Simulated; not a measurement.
# LaN3F: a trial structure relaxed, part 2 of 2

Aim: relax a trial structure of LaN3F and see where it ends.

DFT PBE, scalar-relativistic, plane waves, PAW. Earlier steps stand in the parts before.

## Step 3: Final relaxation

Contents of input.yaml:

```yaml
crystal:
  lattice:
    - [3.91838565, 0.0, 0.0]
    - [0.0, 3.91838565, 0.0]
    - [0.0, 0.0, 3.91838565]
  atoms:
    - { symbol: La, position: [0.0, 0.0, 0.0] }
    - { symbol: "N", position: [0.5, 0.5, 0.0] }
    - { symbol: "N", position: [0.0, 0.5, 0.5] }
    - { symbol: "N", position: [0.5, 0.0, 0.5] }
    - { symbol: F, position: [0.5, 0.5, 0.5] }
basis:
  ecutwfc: 420
kpoints:
  mp_grid: { grid: [10, 10, 10] }
hamiltonian:
  xc: pbe
scf:
  occupations: { method: gaussian, width: 0.1 }
output:
  forces: true
  stress: true
  eigenvalues: true
  write_density: true
  write_potential: true
  elf: true
  volumetric_format: npy
relax:
  adjacent_minimum: "off"
  f_tol: 0.01
  max_steps: 80
  cell: { stress_tol: 0.05 }
```

Launch:

```console
$ dft run input.yaml --threads 1 --pin off --max-ram 2560MiB --backend cpu --events-out ev --progress --plain --runs-dir out
```

Log:

```text
Warning: RAYON_NUM_THREADS=1 ignored (pool sized by the plan → 1); use --threads N
Engine: dft, x86_64-unknown-linux-gnu
Pseudopotentials: kind: paw
Pseudopotential: La, paw, valence charge 11, recommended cutoff 420 eV (normal), La.paw
Pseudopotential: N, paw, valence charge 5, recommended cutoff 420 eV (normal), N.paw
Pseudopotential: F, paw, valence charge 7, recommended cutoff 420 eV (normal), F.paw
Functional definition: PBE
  parameter kappa = 0.804
  parameter beta = 0.06672455060314922
  exchange = pbe_x(kappa = kappa, mu = beta*pi^2/3)
  correlation = pbe_c(beta = beta)
Crystal: 5 atoms, lattice volume = 60.162 Å³
Basis set: ecut = 420 eV, 1189 PW (Γ), exchange–correlation on 54×54×54 points (8 copies of the dense FFT grid, shifted against one another)
Bands: 22, of which v1, the nominal top of the filled ones, is band 17 counted from 1 (16 counted from 0)
Symmetry: 48 space group operations
Space group: Pm-3m (ITA 221), of the structure as read, at distance tolerance 3.9e-5 Å
k-points: 56 of 1000
Non-local potential: La, projectors of the file, l = 0: 3, l = 1: 2, l = 2: 2, l = 3: 3
Non-local potential: N, projectors of the file, l = 0: 2, l = 1: 2, l = 2: 1
Non-local potential: F, projectors of the file, l = 0: 2, l = 1: 2, l = 2: 1
PAW form: soft (Blöchl's): semilocal exchange-correlation on the pseudo side does not see the compensation charge
PAW one-centre angular grid: La, 590 points (default); XC on 64 Gauss nodes
PAW one-centre angular grid: N, 110 points (default); XC on 64 Gauss nodes
PAW one-centre angular grid: F, 110 points (default); XC on 64 Gauss nodes
Initial density: superposition of atomic densities (neutral atoms: chi_scale 0, normalization atom), corrected by the library's trained network
Initial wavefunctions: pseudopotential atomic-orbital guess
Functional: x = pbe(κ = 0.804, μ = 0.2195149727645171), c = pbe(β = 0.06672455060314922)
SCF iter   1: F=—  HF=-8201.446652 eV  |F-HF|=—  |Δ(HF+E_count)|=         —  Δρ=1.18e-2  dr2=5.81e-2  ethr=1.77e-3  ⟨swp⟩=3.8  Hψ=4788  notcnv=0
preconditioner: auto → Kerker (q_TF=auto, 2.468 Å⁻¹)  [metal: Δε(μ)=0.022 eV  Ē_g=10.806 eV  σ=0.100 eV  W_gap=0.12  n_scr=18 (ndim 8)  ℏωp=26.7 eV  f_vac=0.000  D(μ)=4.54/eV (n_scr^D=56)]
SCF iter   2: F=—  HF=-8201.440071 eV  |F-HF|=—  |Δ(HF+E_count)|=   6.58e-3  Δρ=4.83e-3  dr2=1.11e-2  ethr=1.76e-4  ⟨swp⟩=1.8  Hψ=1798  notcnv=0
SCF iter   3: F=—  HF=-8201.439150 eV  |F-HF|=—  |Δ(HF+E_count)|=   9.21e-4  Δρ=7.42e-4  dr2=2.04e-4  ethr=3.37e-5  ⟨swp⟩=2.5  Hψ=1988  notcnv=0
SCF iter   4: F=—  HF=-8201.439211 eV  |F-HF|=—  |Δ(HF+E_count)|=   6.07e-5  Δρ=1.23e-4  dr2=1.41e-5  ethr=6.18e-7  ⟨swp⟩=2.4  Hψ=1985  notcnv=0
SCF iter   5: F=—  HF=-8201.439340 eV  |F-HF|=—  |Δ(HF+E_count)|=   1.29e-4  Δρ=5.08e-5  dr2=1.60e-6  ethr=4.27e-8  ⟨swp⟩=2.0  Hψ=2075  notcnv=0
SCF iter   6: F=—  HF=-8201.439340 eV  |F-HF|=—  |Δ(HF+E_count)|=   3.67e-7  Δρ=1.90e-5  dr2=2.71e-7  ethr=4.85e-9  ⟨swp⟩=2.4  Hψ=2017  notcnv=0
SCF iter   7: F=-8201.439340 eV  HF=-8201.439340 eV  |F-HF|=3.24e-9  |Δ(HF+E_count)|=   9.44e-9  Δρ=4.74e-6  dr2=1.11e-8  ethr=3.03e-10  ⟨swp⟩=9.4  Hψ=7684  notcnv=0
SCF 1 converged in 7 iterations: F = -8201.439340 eV  dr2 = 1.11e-8
relax step   1: F+E_penalty+E_count = -8201.43934013 eV  Δ(F+E_penalty+E_count) = +0.000e0 eV  max|allowed force component| = 4.011e-29 eV/Å  Δτ_max = 0.0000 Å  P = +1.349 GPa  Ω = 60.162 Å³  (7 SCF iters, dr2 threshold 1.00e-7 eV, accepted)
Crystal: 5 atoms, lattice volume = 61.001 Å³
Basis set: ecut = 420 eV, 1213 PW (Γ), exchange–correlation on 54×54×54 points (8 copies of the dense FFT grid, shifted against one another)
Initial density: handed on by an earlier stage of this run
Initial wavefunctions: those handed on with the density
iter 1 solved again at ethr=6.43e-5 eV; its pass at ethr=3.10e-3 eV (dr2=2.12e-2 eV) is discarded
SCF iter   1: F=—  HF=-8201.442909 eV  |F-HF|=—  |Δ(HF+E_count)|=         —  Δρ=5.16e-3  dr2=2.20e-2  ethr=6.43e-5  ⟨swp⟩=1.0  Hψ=7410  notcnv=0
preconditioner: auto → Kerker (q_TF=auto, 2.463 Å⁻¹)  [metal: Δε(μ)=0.034 eV  Ē_g=10.743 eV  σ=0.100 eV  W_gap=0.19  n_scr=18 (ndim 8)  ℏωp=26.5 eV  f_vac=0.000  D(μ)=5.05/eV (n_scr^D=56)]
SCF iter   2: F=—  HF=-8201.439983 eV  |F-HF|=—  |Δ(HF+E_count)|=   2.93e-3  Δρ=2.50e-3  dr2=7.21e-3  ethr=6.43e-5  ⟨swp⟩=1.0  Hψ=1232  notcnv=0
SCF iter   3: F=—  HF=-8201.438282 eV  |F-HF|=—  |Δ(HF+E_count)|=   1.70e-3  Δρ=5.85e-4  dr2=4.27e-4  ethr=2.18e-5  ⟨swp⟩=1.0  Hψ=1233  notcnv=0
SCF iter   4: F=—  HF=-8201.438262 eV  |F-HF|=—  |Δ(HF+E_count)|=   2.06e-5  Δρ=1.82e-4  dr2=1.30e-5  ethr=1.30e-6  ⟨swp⟩=2.1  Hψ=1617  notcnv=0
SCF iter   5: F=—  HF=-8201.438262 eV  |F-HF|=—  |Δ(HF+E_count)|=   4.08e-8  Δρ=4.26e-5  dr2=1.14e-6  ethr=3.94e-8  ⟨swp⟩=2.1  Hψ=2037  notcnv=0
SCF iter   6: F=-8201.438262 eV  HF=-8201.438262 eV  |F-HF|=3.97e-8  |Δ(HF+E_count)|=   2.57e-7  Δρ=1.19e-5  dr2=6.63e-8  ethr=1.52e-9  ⟨swp⟩=9.8  Hψ=9168  notcnv=0
SCF 2 converged in 6 iterations: F = -8201.438262 eV  dr2 = 6.63e-8
relax step   2: F+E_penalty+E_count = -8201.43826201 eV  Δ(F+E_penalty+E_count) = +1.078e-3 eV  max|allowed force component| = 4.736e-30 eV/Å  Δτ_max = 0.0000 Å  P = -0.461 GPa  Ω = 61.001 Å³  energy of the carried Pulay correction = -3.352e-3 eV  (6 SCF iters, dr2 threshold 5.00e-7 eV, accepted)
Crystal: 5 atoms, lattice volume = 60.785 Å³
iter 1 solved again at ethr=4.24e-6 eV; its pass at ethr=3.10e-3 eV (dr2=1.40e-3 eV) is discarded
SCF iter   1: F=—  HF=-8201.439637 eV  |F-HF|=—  |Δ(HF+E_count)|=         —  Δρ=1.31e-3  dr2=1.43e-3  ethr=4.24e-6  ⟨swp⟩=1.0  Hψ=7234  notcnv=0
preconditioner: auto → Kerker (q_TF=auto, 2.464 Å⁻¹)  [metal: Δε(μ)=0.029 eV  Ē_g=10.726 eV  σ=0.100 eV  W_gap=0.16  n_scr=18 (ndim 8)  ℏωp=26.5 eV  f_vac=0.000  D(μ)=4.54/eV (n_scr^D=56)]
SCF iter   2: F=—  HF=-8201.439452 eV  |F-HF|=—  |Δ(HF+E_count)|=   1.85e-4  Δρ=6.50e-4  dr2=4.78e-4  ethr=4.24e-6  ⟨swp⟩=1.0  Hψ=1232  notcnv=0
SCF iter   3: F=—  HF=-8201.439443 eV  |F-HF|=—  |Δ(HF+E_count)|=   9.11e-6  Δρ=1.38e-4  dr2=2.66e-5  ethr=1.45e-6  ⟨swp⟩=1.1  Hψ=1235  notcnv=0
SCF iter   4: F=—  HF=-8201.439435 eV  |F-HF|=—  |Δ(HF+E_count)|=   7.30e-6  Δρ=4.81e-5  dr2=9.03e-7  ethr=8.06e-8  ⟨swp⟩=2.1  Hψ=1567  notcnv=0
iter 5 did not close the SCF: its close was put off for the readings that it lacked (scf_convergence_deferred on its scf_iter line)
SCF iter   5: F=-8201.439435 eV  HF=-8201.439435 eV  |F-HF|=5.14e-9  |Δ(HF+E_count)|=   4.00e-8  Δρ=1.16e-5  dr2=8.11e-8  ethr=2.74e-9  ⟨swp⟩=2.2  Hψ=2063  notcnv=0
SCF iter   6: F=-8201.439435 eV  HF=-8201.439435 eV  |F-HF|=2.03e-9  |Δ(HF+E_count)|=   1.99e-8  Δρ=2.95e-6  dr2=3.62e-9  ethr=2.46e-10  ⟨swp⟩=5.9  Hψ=7229  notcnv=0
SCF 3 converged in 6 iterations: F = -8201.439435 eV  dr2 = 3.62e-9
relax step   3: F+E_penalty+E_count = -8201.43943526 eV  Δ(F+E_penalty+E_count) = -1.173e-3 eV  max|allowed force component| = 5.433e-30 eV/Å  Δτ_max = 0.0000 Å  P = -0.007 GPa  Ω = 60.785 Å³  energy of the carried Pulay correction = -2.494e-3 eV  (6 SCF iters, dr2 threshold 5.00e-7 eV, accepted)
Initial wavefunctions: pseudopotential atomic-orbital guess (no wavefunctions were taken with the density)
iter 1 solved again at ethr=4.29e-9 eV; its pass at ethr=3.10e-3 eV (dr2=1.42e-6 eV) is discarded
SCF iter   1: F=—  HF=-8201.441830 eV  |F-HF|=—  |Δ(HF+E_count)|=         —  Δρ=8.24e-5  dr2=7.73e-7  ethr=4.29e-9  ⟨swp⟩=3.5  Hψ=8762  notcnv=0
preconditioner: auto → Kerker (q_TF=auto, 2.464 Å⁻¹)  [metal: Δε(μ)=0.028 eV  Ē_g=10.732 eV  σ=0.100 eV  W_gap=0.15  n_scr=18 (ndim 8)  ℏωp=26.5 eV  f_vac=0.000  D(μ)=4.62/eV (n_scr^D=56)]
SCF iter   2: F=—  HF=-8201.441936 eV  |F-HF|=—  |Δ(HF+E_count)|=   1.06e-4  Δρ=3.93e-5  dr2=1.57e-7  ethr=2.34e-9  ⟨swp⟩=2.0  Hψ=2119  notcnv=0
SCF iter   3: F=—  HF=-8201.441936 eV  |F-HF|=—  |Δ(HF+E_count)|=   3.04e-7  Δρ=1.65e-5  dr2=3.52e-8  ethr=4.76e-10  ⟨swp⟩=2.0  Hψ=1792  notcnv=0
SCF iter   4: F=—  HF=-8201.441936 eV  |F-HF|=—  |Δ(HF+E_count)|=   7.49e-8  Δρ=3.42e-6  dr2=2.54e-9  ethr=1.07e-10  ⟨swp⟩=2.9  Hψ=2174  notcnv=0
SCF iter   5: F=—  HF=-8201.441936 eV  |F-HF|=—  |Δ(HF+E_count)|=   1.69e-9  Δρ=7.68e-7  dr2=3.56e-10  ethr=7.71e-12  ⟨swp⟩=2.1  Hψ=1839  notcnv=0
SCF iter   6: F=-8201.441936 eV  HF=-8201.441936 eV  |F-HF|=5.46e-12  |Δ(HF+E_count)|=  1.82e-12  Δρ=2.42e-7  dr2=2.98e-11  ethr=1.00e-12  ⟨swp⟩=4.4  Hψ=6171  notcnv=0
SCF 4 converged in 6 iterations: F = -8201.441936 eV  dr2 = 2.98e-11
relax step   4: F+E_penalty+E_count = -8201.44193590 eV  Δ(F+E_penalty+E_count) = -2.501e-3 eV  max|allowed force component| = 5.259e-30 eV/Å  Δτ_max = 0.0000 Å  P = +0.069 GPa  Ω = 60.785 Å³  stress off target by 6.89e-2 GPa  SCF on the basis re-selected at this cell (its energy is not comparable with the rows above)  (6 SCF iters)
basis re-selected at this cell: Δ(F+E_penalty+E_count) = -2.501e-3 eV, ΔP = +0.075 GPa vs the last step (what re-selecting the basis moved, of the pressure what is left beyond the Pulay correction that the steps carried, after the strain that the cell walked since its last selection, with what the two solves' SCF thresholds leave and, on support functions, any second-order correction that the steps lacked; it is no measure of the basis error at this ecutwfc). This SCF's stress stands 6.89e-2 GPa from its target on what of the cell is left free (relax.cell.stress_tol is 5.00e-2 GPa) and its largest allowed force component is 5.26e-30 eV/Å (relax.f_tol is 1.00e-2 eV/Å): not within both, so this SCF does not close the relaxation
Crystal: 5 atoms, lattice volume = 60.818 Å³
iter 1 solved again at ethr=9.12e-8 eV; its pass at ethr=3.10e-3 eV (dr2=3.01e-5 eV) is discarded
SCF iter   1: F=—  HF=-8201.441714 eV  |F-HF|=—  |Δ(HF+E_count)|=         —  Δρ=1.97e-4  dr2=3.09e-5  ethr=9.12e-8  ⟨swp⟩=1.0  Hψ=7069  notcnv=0
preconditioner: auto → Kerker (q_TF=auto, 2.464 Å⁻¹)  [metal: Δε(μ)=0.027 eV  Ē_g=10.730 eV  σ=0.100 eV  W_gap=0.15  n_scr=18 (ndim 8)  ℏωp=26.5 eV  f_vac=0.000  D(μ)=4.64/eV (n_scr^D=56)]
SCF iter   2: F=—  HF=-8201.441814 eV  |F-HF|=—  |Δ(HF+E_count)|=   1.00e-4  Δρ=1.01e-4  dr2=1.14e-5  ethr=9.12e-8  ⟨swp⟩=2.0  Hψ=1931  notcnv=0
SCF iter   3: F=—  HF=-8201.441812 eV  |F-HF|=—  |Δ(HF+E_count)|=   2.12e-6  Δρ=2.14e-5  dr2=6.40e-7  ethr=3.46e-8  ⟨swp⟩=1.1  Hψ=1237  notcnv=0
SCF iter   4: F=—  HF=-8201.441812 eV  |F-HF|=—  |Δ(HF+E_count)|=   1.92e-7  Δρ=8.35e-6  dr2=5.75e-8  ethr=1.94e-9  ⟨swp⟩=2.1  Hψ=1628  notcnv=0
iter 5 did not close the SCF: its close was put off for the readings that it lacked (scf_convergence_deferred on its scf_iter line)
SCF iter   5: F=-8201.441812 eV  HF=-8201.441812 eV  |F-HF|=6.13e-10  |Δ(HF+E_count)|=   7.56e-9  Δρ=2.25e-6  dr2=3.15e-9  ethr=1.74e-10  ⟨swp⟩=2.4  Hψ=2021  notcnv=0
SCF iter   6: F=-8201.441812 eV  HF=-8201.441812 eV  |F-HF|=1.82e-12  |Δ(HF+E_count)|=  3.49e-10  Δρ=6.58e-7  dr2=1.76e-10  ethr=9.55e-12  ⟨swp⟩=4.6  Hψ=6522  notcnv=0
SCF 5 converged in 6 iterations: F = -8201.441812 eV  dr2 = 1.76e-10
relax step   5: F+E_penalty+E_count = -8201.44181192 eV  Δ(F+E_penalty+E_count) = +1.240e-4 eV  max|allowed force component| = 2.346e-29 eV/Å  Δτ_max = 0.0000 Å  P = +0.002 GPa  Ω = 60.818 Å³  energy of the carried Pulay correction = -1.312e-4 eV  (6 SCF iters, dr2 threshold 1.19e-8 eV, accepted)
iter 1 solved again at ethr=2.21e-9 eV; its pass at ethr=3.10e-3 eV (dr2=7.29e-7 eV) is discarded
SCF iter   1: F=—  HF=-8201.441886 eV  |F-HF|=—  |Δ(HF+E_count)|=         —  Δρ=3.00e-5  dr2=2.52e-7  ethr=2.21e-9  ⟨swp⟩=3.9  Hψ=8892  notcnv=0
preconditioner: auto → Kerker (q_TF=auto, 2.464 Å⁻¹)  [metal: Δε(μ)=0.027 eV  Ē_g=10.729 eV  σ=0.100 eV  W_gap=0.15  n_scr=18 (ndim 8)  ℏωp=26.5 eV  f_vac=0.000  D(μ)=4.63/eV (n_scr^D=56)]
SCF iter   2: F=—  HF=-8201.441990 eV  |F-HF|=—  |Δ(HF+E_count)|=   1.04e-4  Δρ=1.42e-5  dr2=5.34e-8  ethr=7.64e-10  ⟨swp⟩=2.0  Hψ=2134  notcnv=0
SCF iter   3: F=—  HF=-8201.441990 eV  |F-HF|=—  |Δ(HF+E_count)|=   4.62e-9  Δρ=9.56e-6  dr2=2.37e-8  ethr=1.62e-10  ⟨swp⟩=1.1  Hψ=1235  notcnv=0
SCF iter   4: F=—  HF=-8201.441990 eV  |F-HF|=—  |Δ(HF+E_count)|=   5.81e-9  Δρ=1.20e-6  dr2=4.03e-10  ethr=7.19e-11  ⟨swp⟩=2.4  Hψ=2079  notcnv=0
SCF iter   5: F=—  HF=-8201.441990 eV  |F-HF|=—  |Δ(HF+E_count)|=  1.42e-10  Δρ=8.65e-7  dr2=2.27e-10  ethr=1.22e-12  ⟨swp⟩=1.9  Hψ=1311  notcnv=0
SCF iter   6: F=—  HF=-8201.441990 eV  |F-HF|=—  |Δ(HF+E_count)|=  3.64e-11  Δρ=4.69e-7  dr2=6.51e-11  ethr=1.00e-12  ⟨swp⟩=1.0  Hψ=1232  notcnv=0
SCF iter   7: F=-8201.441990 eV  HF=-8201.441990 eV  |F-HF|=5.46e-12  |Δ(HF+E_count)|=  1.27e-11  Δρ=2.44e-7  dr2=1.71e-11  ethr=1.00e-12  ⟨swp⟩=5.0  Hψ=4581  notcnv=0
SCF 6 converged in 7 iterations: F = -8201.441990 eV  dr2 = 1.71e-11
relax step   6: F+E_penalty+E_count = -8201.44199016 eV  Δ(F+E_penalty+E_count) = -1.782e-4 eV  max|allowed force component| = 8.120e-29 eV/Å  Δτ_max = 0.0000 Å  P = +0.004 GPa  Ω = 60.818 Å³  stress off target by 3.99e-3 GPa  SCF on the basis re-selected at this cell (its energy is not comparable with the rows above)  (7 SCF iters)
basis re-selected at this cell: Δ(F+E_penalty+E_count) = -1.782e-4 eV, ΔP = +0.002 GPa vs the last step (what re-selecting the basis moved, of the pressure what is left beyond the Pulay correction that the steps carried, after the strain that the cell walked since its last selection, with what the two solves' SCF thresholds leave and, on support functions, any second-order correction that the steps lacked; it is no measure of the basis error at this ecutwfc). This SCF's stress stands 3.99e-3 GPa from its target on what of the cell is left free (relax.cell.stress_tol is 5.00e-2 GPa) and its largest allowed force component is 8.12e-29 eV/Å (relax.f_tol is 1.00e-2 eV/Å): within both
SCF converged after 7 iterations
Free energy (F): -8201.441990 eV
Harris-Foulkes:  -8201.441990 eV  (|F-HF|=5.46e-12)
Internal energy: -8201.418856 eV  (E = F + TS)
E sigma→0 (E₀):  -8201.430423 eV
Entropy (-TS):   -0.023134 eV (-4.627 meV/atom)
Fermi energy:    9.260443 eV
--- Per-component energies (eV) ---
  E_band       = -14.514675
  E_kinetic    = 760.766357
  E_local      = -1244.180110  (includes V_loc(G=0)·N_el)
  E_nonlocal   = 311.041262
  E_hartree    = 403.945215
  E_xc         = -392.049843
  E_vxc        = -469.105337  (∫ρ·V_xc dr)
  E_paw        = -5993.370232  (= ΣΔE_a)
  E_vpaw       = -180.929502  (= ΣTr[D̂ρ^β])
  E_aug_tail   = 0.002272  (compensation charges beyond the density's cutoff)
  E_ewald      = -2047.573775
  E_smearing   = -0.023134  (= −TS)
  E_closure    = 0.000000  (closes the sum)
  Σ components = -8201.441990   (vs F -8201.441990, Δ=0.00e0)
--- Forces (eV/Å), atoms counted from 1 ---
  atom   1  La     0.00000000     0.00000000     0.00000000
  atom   2  N     -0.00000000    -0.00000000    -0.00000000
  atom   3  N     -0.00000000     0.00000000    -0.00000000
  atom   4  N      0.00000000    -0.00000000    -0.00000000
  atom   5  F     -0.00000000     0.00000000    -0.00000000
  max |Σ_I F_I| component: 6.26e-29 eV/Å
--- Stress (GPa, compression-positive) ---
        0.003992      -0.000000      -0.000000
       -0.000000       0.003992      -0.000000
       -0.000000      -0.000000       0.003992
  P = ⅓ Tr σ = 0.0040 GPa (0.040 kbar)
--- Band table (eV; the first three rows and the last of 56) ---
  k-point 0: bands = ["-21.2803", "-15.4185", "-4.8736", "-4.8736", "-4.8736", "-3.4614", "-2.4624", "-2.4624", "1.8135", "1.8135", "1.8135", "8.5935", "8.5935", "8.5935", "9.0065", "9.0065", "9.0065", "12.0231", "12.0231", "12.0231", "12.8580", "12.8580"]
  k-point 1: bands = ["-21.2750", "-15.4157", "-5.0760", "-4.8617", "-4.8617", "-3.3889", "-2.4554", "-2.4515", "1.8102", "1.8102", "2.0845", "8.4243", "8.5205", "8.5205", "8.9040", "8.9404", "8.9404", "11.8009", "12.0148", "12.0148", "12.9694", "13.0461"]
  k-point 2: bands = ["-21.2611", "-15.4084", "-5.4698", "-4.8304", "-4.8304", "-3.4662", "-2.4224", "-2.2605", "1.7999", "1.7999", "2.7866", "8.0409", "8.3346", "8.3346", "8.6481", "8.7851", "8.7851", "11.1941", "11.9963", "11.9963", "13.1900", "13.3888"]
  k-point 55: bands = ["-21.1342", "-15.2632", "-5.3131", "-5.3131", "-5.3131", "-3.9431", "-3.9431", "-3.9431", "5.1204", "5.1204", "5.1204", "7.4778", "7.4778", "7.4778", "7.7809", "9.8108", "9.8108", "10.0289", "10.0289", "10.0289", "13.5047", "13.5047"]
--- Relaxed structure (4 steps of the walk, 4 accepted, 2 SCFs on fresh bases) ---
  F+E_penalty+E_count = -8201.44199016 eV   max|allowed force component| = 8.120e-29 eV/Å   (the final SCF, on the basis selected at the relaxed cell)
  cell:  # Å, volume = 60.8176 Å³
    - [3.9325690075950357, -3.1898214703913594e-34, -6.419766481290786e-35]
    - [-3.1898214703913594e-34, 3.9325690075950357, 3.209883240645393e-35]
    - [-6.419766481290786e-35, 3.209883240645393e-35, 3.9325690075950357]
  atoms:
    - { symbol: La, position: [1.5564517385338378e-35, -1.254377223548372e-36, -7.295867524434113e-37] }
    - { symbol: N, position: [0.5000000000000001, 0.5000000000000001, 5.5039000622812845e-37] }
    - { symbol: N, position: [-8.191851256053817e-37, 0.5000000000000001, 0.5000000000000001] }
    - { symbol: N, position: [0.5000000000000001, -4.8639116828035214e-37, 0.5000000000000001] }
    - { symbol: F, position: [0.5000000000000001, 0.5000000000000001, 0.5000000000000001] }
```

Wall time 47 s (1 thread of Intel Xeon at 2.70GHz, shared host); peak memory 0.42 GiB.

Relaxation path:

| step | energy from step 1 (eV/cell) | largest force component (eV/Å) | pressure (GPa) | volume (Å³) |
| --- | --- | --- | --- | --- |
| 1 | 0.0000 | 0.0000 | 1.35 | 60.16 |
| 2 | 0.0011 | 0.0000 | -0.46 | 61.00 |
| 3 | -0.0001 | 0.0000 | -0.01 | 60.78 |
| 4 | -0.0026 | 0.0000 | 0.07 | 60.78 |
| 5 | -0.0025 | 0.0000 | 0.00 | 60.82 |
| 6 | -0.0026 | 0.0000 | 0.00 | 60.82 |

Step 1 is the start. Steps 4, 6 each repeat the geometry before them on a plane-wave basis chosen anew, so the energy can jump there without any move. The walk judges its steps with a correction for the finite basis (Pulay term) that this column leaves out, so accepted steps can climb here and lower ones be refused.

|  | before | after | change |
| --- | --- | --- | --- |
| a (Å) | 3.918 | 3.933 | +0.4 % |
| b (Å) | 3.918 | 3.933 | +0.4 % |
| c (Å) | 3.918 | 3.933 | +0.4 % |
| volume (Å³/atom) | 12.03 | 12.16 | +1.1 % |
| shortest distance (Å) | 1.959 | 1.966 | +0.4 % |
| space group (0.01 Å) | Pm-3m | Pm-3m | same |

Forces and stress were held to the start's 48 operations: a distortion of lower symmetry was not tested.

Density in a lattice plane of the grid's cell (edges 3.93 and 3.93 Å, at 0.500 of the third edge), which holds N and F.

Ten even steps from '0' (0.06 e/Å³) to '9' (14.03 e/Å³):
```
000000000112121100000000
000000000011111000000000
000000000000000000000000
000000000000000000000000
000000000000000000000000
000000000000000000000000
110000000001110000000001
211000000123432100000011
221100000246864200000112
221100001258985210000112
221100000246864200000112
211000000123432100000011
110000000001110000000001
000000000000000000000000
000000000000000000000000
000000000000000000000000
000000000000000000000000
000000000011111000000000
000000000112121100000000
000000000122222100000000
```
Columns run along the first of these edges and rows up along the second, over one cell in 24 and 20 even steps from the bottom left corner. Atoms in the plane (fractional): N at (0.50, 0.00), N at (1.00, 0.50), F at (0.50, 0.50).

ELF in the same plane.

Ten even steps from '0' (0.03) to '9' (0.91):
```
000125899973137999852100
000013688875357888631000
111011356665556665311011
543210012233333221001234
886420000011111000002468
998741001234543210014789
999852013678887631025899
888752026888888862025788
345542147887678874124554
012442147876467874124421
345542147887678874124554
888752026888888862025788
999852013678887631025899
998741001234543210014789
886420000011111000002468
543210012233333221001234
111011356665556665311011
000013688875357888631000
000125899973137999852100
000136899973037999863100
```
Columns run along the first of these edges and rows up along the second, over one cell in 24 and 20 even steps from the bottom left corner. Atoms in the plane (fractional): N at (0.50, 0.00), N at (1.00, 0.50), F at (0.50, 0.50).

Both are smooth fields of the valence electrons: close to the nuclei they are not physical.

The highest ELF values outside the cores: 0.91 beside N, off the lines to its neighbours, 0.6 Å from N; 0.81 in the shell around F, 0.6 Å from F.

## Step 4: What came out

What follows sums up all 2 parts. Changes of volume or cell count from the first structure of part 1.

| quantity | value |
| --- | --- |
| symmetry at the end (tolerance 0.05 Å) | space group Pm-3m (No. 221) |
| conventional cell | a = 3.933 Å, b = 3.933 Å, c = 3.933 Å, α = 90.00°, β = 90.00°, γ = 90.00° |
| volume | 12.16 Å³/atom |
| energy over the elements (uncorrected; H, N, O, F and Cl as molecules) | +1.26 eV/atom |
| gap on the mesh | none (metal) |

What this shows: The space group Pm-3m (No. 221) is kept, and the volume per atom grows by 1.1 % from the first guess. The formation energy is positive, so the separate elements lie lower. No finished test with a distortion of lower symmetry is shown, so the end may be a saddle point. Spin-orbit coupling is left out for La. Spin polarisation is off in the runs that give these values; a magnetic solution could lie lower.
